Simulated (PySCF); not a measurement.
# Cf (quintet): a session with PySCF

Aim: a converged result for Cf (quintet) from a short script.

Method: method and basis as typed in the script; program: PySCF 2.14.0.

5 further runs of the same task are left out: 5 that didn't finish.

### Step 1. The script

Contents of input.py:

```python
from pyscf import gto, scf

mol = gto.M(
    atom='Cf 0 0 0',
    basis='jorge-dzp',
    charge=0,
    spin=4,
    symmetry=True,
    verbose=4,
)
mf = scf.UHF(mol)
mf.level_shift = 0.3
mf.kernel()
mf.analyze()
print('orbital energies (hartree):', [e[max(0, n-3):n+3].round(4) for e, n in zip(mf.mo_energy, mol.nelec)])
```

Launch:

```bash
$ python input.py
```

The log of the run:

```text
[lines on the frontier levels of each cycle are left out]
PySCF version 2.14.0

[INPUT] verbose = 4
[INPUT] num. atoms = 1
[INPUT] num. electrons = 98
[INPUT] charge = 0
[INPUT] spin (= nelec alpha-beta = 2S) = 4
[INPUT] symmetry True subgroup None
[INPUT] Mole.unit = angstrom
[INPUT] Symbol           X                Y                Z      unit          X                Y                Z       unit  Magmom
[INPUT]  1 Cf     0.000000000000   0.000000000000   0.000000000000 AA    0.000000000000   0.000000000000   0.000000000000 Bohr   0.0

nuclear repulsion = 0
point group symmetry = SO3
symmetry origin: [0. 0. 0.]
symmetry axis x: [1. 0. 0.]
symmetry axis y: [0. 1. 0.]
symmetry axis z: [0. 0. 1.]
num. orbitals of irrep s+0 = 9
num. orbitals of irrep p-1 = 6
num. orbitals of irrep p+0 = 6
num. orbitals of irrep p+1 = 6
num. orbitals of irrep d-2 = 6
num. orbitals of irrep d-1 = 6
num. orbitals of irrep d+0 = 6
num. orbitals of irrep d+1 = 6
num. orbitals of irrep d+2 = 6
num. orbitals of irrep f-3 = 3
num. orbitals of irrep f-2 = 3
num. orbitals of irrep f-1 = 3
num. orbitals of irrep f+0 = 3
num. orbitals of irrep f+1 = 3
num. orbitals of irrep f+2 = 3
num. orbitals of irrep f+3 = 3
num. orbitals of irrep g-4 = 1
num. orbitals of irrep g-3 = 1
num. orbitals of irrep g-2 = 1
num. orbitals of irrep g-1 = 1
num. orbitals of irrep g+0 = 1
num. orbitals of irrep g+1 = 1
num. orbitals of irrep g+2 = 1
num. orbitals of irrep g+3 = 1
num. orbitals of irrep g+4 = 1
number of shells = 25
number of NR pGTOs = 177
number of NR cGTOs = 87
basis = jorge-dzp
ecp = {}

******** <class 'pyscf.scf.uhf_symm.SymAdaptedUHF'> ********
method = SymAdaptedUHF
initial guess = minao
damping factor = 0
level_shift factor = 0.3
DIIS = <class 'pyscf.scf.diis.CDIIS'>
diis_start_cycle = 1
diis_space = 8
diis_damp = 0
SCF conv_tol = 1e-09
SCF conv_tol_grad = None
SCF max_cycles = 50
direct_scf = True
direct_scf_tol = 1e-13
number electrons alpha = 51  beta = 47
Freeze 0 electrons in irreps []
    98 free electrons in irreps s+0 p-1 p+0 p+1 d-2 d-1 d+0 d+1 d+2 f-3 f-2 f-1 f+0 f+1 f+2 f+3 g-4 g-3 g-2 g-1 g+0 g+1 g+2 g+3 g+4
Set gradient conv threshold to 3.16228e-05
MINAO initial guess is not available for super-heavy elements. "atom" initial guess is used.
Spherically averaged atomic HF for {'Cf'}

******** <class 'pyscf.scf.atom_hf.AtomSphAverageRHF'> ********
method = AtomSphAverageRHF
initial guess = 1e
damping factor = 0
level_shift factor = 0
DIIS = <class 'pyscf.scf.diis.CDIIS'>
diis_start_cycle = 1
diis_space = 8
diis_damp = 0
SCF conv_tol = 1e-09
SCF conv_tol_grad = None
SCF max_cycles = 50
direct_scf = True
direct_scf_tol = 1e-13
atom = Cf
Set gradient conv threshold to 3.16228e-05
Initial guess from hcore.
init E= -29642.2922005154
cycle= 1 E= -29659.237255405  delta_E= -16.9  |g|=    0  |ddm|= 48.3
cycle= 2 E= -29770.9959271549  delta_E= -112  |g|=    0  |ddm|= 32.7
[... 140 lines left out ...]
beta  MO #30 (f+2 #1), energy= -22.3291802069635 occ= 1
beta  MO #31 (s+0 #5), energy= -11.9028127434185 occ= 1
beta  MO #32 (p+1 #4), energy= -9.53136237311023 occ= 1
beta  MO #33 (p+0 #4), energy= -9.50655093922829 occ= 1
beta  MO #34 (p-1 #4), energy= -9.50638850720705 occ= 1
beta  MO #35 (d-2 #3), energy= -5.31490655418199 occ= 1
beta  MO #36 (d+0 #3), energy= -5.31123345830302 occ= 1
beta  MO #37 (d-1 #3), energy= -5.30943492069879 occ= 1
beta  MO #38 (d+1 #3), energy= -5.24599973444748 occ= 1
beta  MO #39 (d+2 #3), energy= -5.24593666092078 occ= 1
beta  MO #40 (s+0 #6), energy= -1.42216795169168 occ= 1
beta  MO #41 (p+1 #5), energy= -0.795907300313239 occ= 1
beta  MO #42 (p-1 #5), energy= -0.774046099287783 occ= 1
beta  MO #43 (p+0 #5), energy= -0.774044396296602 occ= 1
beta  MO #44 (f-3 #2), energy= -0.202554846362719 occ= 1
beta  MO #45 (f-2 #2), energy= -0.180483107197776 occ= 1
beta  MO #46 (f+0 #2), energy= -0.162864934942019 occ= 1
beta  MO #47 (f-1 #2), energy= -0.140702199248004 occ= 1
beta  MO #48 (s+0 #7), energy= 0.0250838616707927 occ= 0
beta  MO #49 (d-2 #4), energy= 0.184071254164948 occ= 0
beta  MO #50 (d+2 #4), energy= 0.18417315749976 occ= 0
beta  MO #51 (d+1 #4), energy= 0.184192871578189 occ= 0
beta  MO #52 (d+0 #4), energy= 0.186376321642339 occ= 0
beta  MO #53 (d-1 #4), energy= 0.187509438064479 occ= 0
beta  MO #54 (f+2 #2), energy= 0.618744256392163 occ= 0
beta  MO #55 (f+1 #2), energy= 0.631944607953649 occ= 0
beta  MO #56 (f+3 #2), energy= 0.640903446709251 occ= 0
beta  MO #57 (p+1 #6), energy= 0.884400215993476 occ= 0
beta  MO #58 (s+0 #8), energy= 0.892658247354528 occ= 0
beta  MO #59 (p-1 #6), energy= 0.903416978718461 occ= 0
beta  MO #60 (p+0 #6), energy= 0.903418908238702 occ= 0
beta  MO #61 (d-2 #5), energy= 2.31680299461072 occ= 0
beta  MO #62 (d+1 #5), energy= 2.32906722571546 occ= 0
beta  MO #63 (d+2 #5), energy= 2.32913887276465 occ= 0
beta  MO #64 (d+0 #5), energy= 2.33085129078601 occ= 0
beta  MO #65 (d-1 #5), energy= 2.33800371621999 occ= 0
beta  MO #66 (f-3 #3), energy= 4.16464775641235 occ= 0
beta  MO #67 (f-2 #3), energy= 4.18046439532422 occ= 0
beta  MO #68 (f+0 #3), energy= 4.19310925957549 occ= 0
beta  MO #69 (f-1 #3), energy= 4.20898143783364 occ= 0
beta  MO #70 (f+2 #3), energy= 4.26720692558634 occ= 0
beta  MO #71 (f+1 #3), energy= 4.26862464508185 occ= 0
beta  MO #72 (f+3 #3), energy= 4.26963804461414 occ= 0
beta  MO #73 (g-1 #1), energy= 5.72158192816528 occ= 0
beta  MO #74 (g-3 #1), energy= 5.73645418684026 occ= 0
beta  MO #75 (g+0 #1), energy= 5.7368061691635 occ= 0
beta  MO #76 (g-2 #1), energy= 5.74967723299444 occ= 0
beta  MO #77 (g-4 #1), energy= 5.77266265822644 occ= 0
beta  MO #78 (g+4 #1), energy= 5.77266265822646 occ= 0
beta  MO #79 (g+1 #1), energy= 5.8010700715363 occ= 0
beta  MO #80 (g+3 #1), energy= 5.81251428575742 occ= 0
beta  MO #81 (g+2 #1), energy= 5.84098357436907 occ= 0
beta  MO #82 (d+1 #6), energy= 15.9692348699146 occ= 0
beta  MO #83 (d+2 #6), energy= 15.9693813153804 occ= 0
beta  MO #84 (d-2 #6), energy= 15.973099090275 occ= 0
beta  MO #85 (d+0 #6), energy= 15.9915708404312 occ= 0
beta  MO #86 (d-1 #6), energy= 16.0009550851864 occ= 0
beta  MO #87 (s+0 #9), energy= 6191.11053832166 occ= 0
pyscf.lib.exceptions.BasisNotFoundError: Basis set not found for Cf

During handling of the above exception, another exception occurred:

KeyError: 'Basis set ANO does not exist'

During handling of the above exception, another exception occurred:

pyscf.lib.exceptions.BasisNotFoundError: Basis set not found for Cf in ANO
```

It took 7.9 s on 1 thread, shared host.

### Step 2. Reading the log

The run stopped with an error after the SCF. The SCF itself ended, and the step after it raised BasisNotFoundError (Basis set not found for Cf in ANO). 

### Step 3. After the edit

Changes to input.py since step 1:

```diff
@@ -1,2 +1,2 @@
-from pyscf import gto, scf
+from pyscf import gto, scf, mp
 
@@ -13,3 +13,4 @@
 mf.kernel()
-mf.analyze()
+mp.MP2(mf, frozen=34).kernel()
+mf.dip_moment()
 print('orbital energies (hartree):', [e[max(0, n-3):n+3].round(4) for e, n in zip(mf.mo_energy, mol.nelec)])
```

Launch:

```bash
$ python input.py
```

The end of its log:

```text
[... earlier lines left out ...]
nocc = (np.int64(17), np.int64(13)), nmo = (53, 53)
frozen orbitals 34
E(UMP2) = -29802.1489260126  E_corr = -0.923482202929755
E(SCS-UMP2) = -29802.0216438067  E_corr = -0.796199997080417
E_corr(same-spin) = -0.359975361271488
E_corr(oppo-spin) = -0.563506841658267
Dipole moment(X, Y, Z, Debye):  0.00000,  0.00000,  0.00000
orbital energies (hartree): [array([-0.2563, -0.2391, -0.1288,  0.1673,  0.1674,  0.1685]), array([-0.1805, -0.1629, -0.1407,  0.0251,  0.1841,  0.1842])]
```

Wall time 8 s (1 thread, shared host).

### Step 4. Summary of results

| quantity | value |
| --- | --- |
| first try | stops with BasisNotFoundError (Basis set not found for Cf in ANO) after the SCF |
| edit | step after the SCF: analyze → mp2; frozen orbitals: none → 34 |
| second try | E(SCF) = -29801.225444 Eh, 9 cycles, E(MP2) − E(SCF) = -0.92348 Eh, ⟨S²⟩ = 6.004 |

In words: With that edit the run ends normally. It answers a changed question, though, since the edit touches what is computed and not only the solver. No relativity is included for the heavy element. No search for the lowest state was made; open d or f shells can end in a higher solution. The quintet is typed in the script; nothing here shows that it is the ground state.
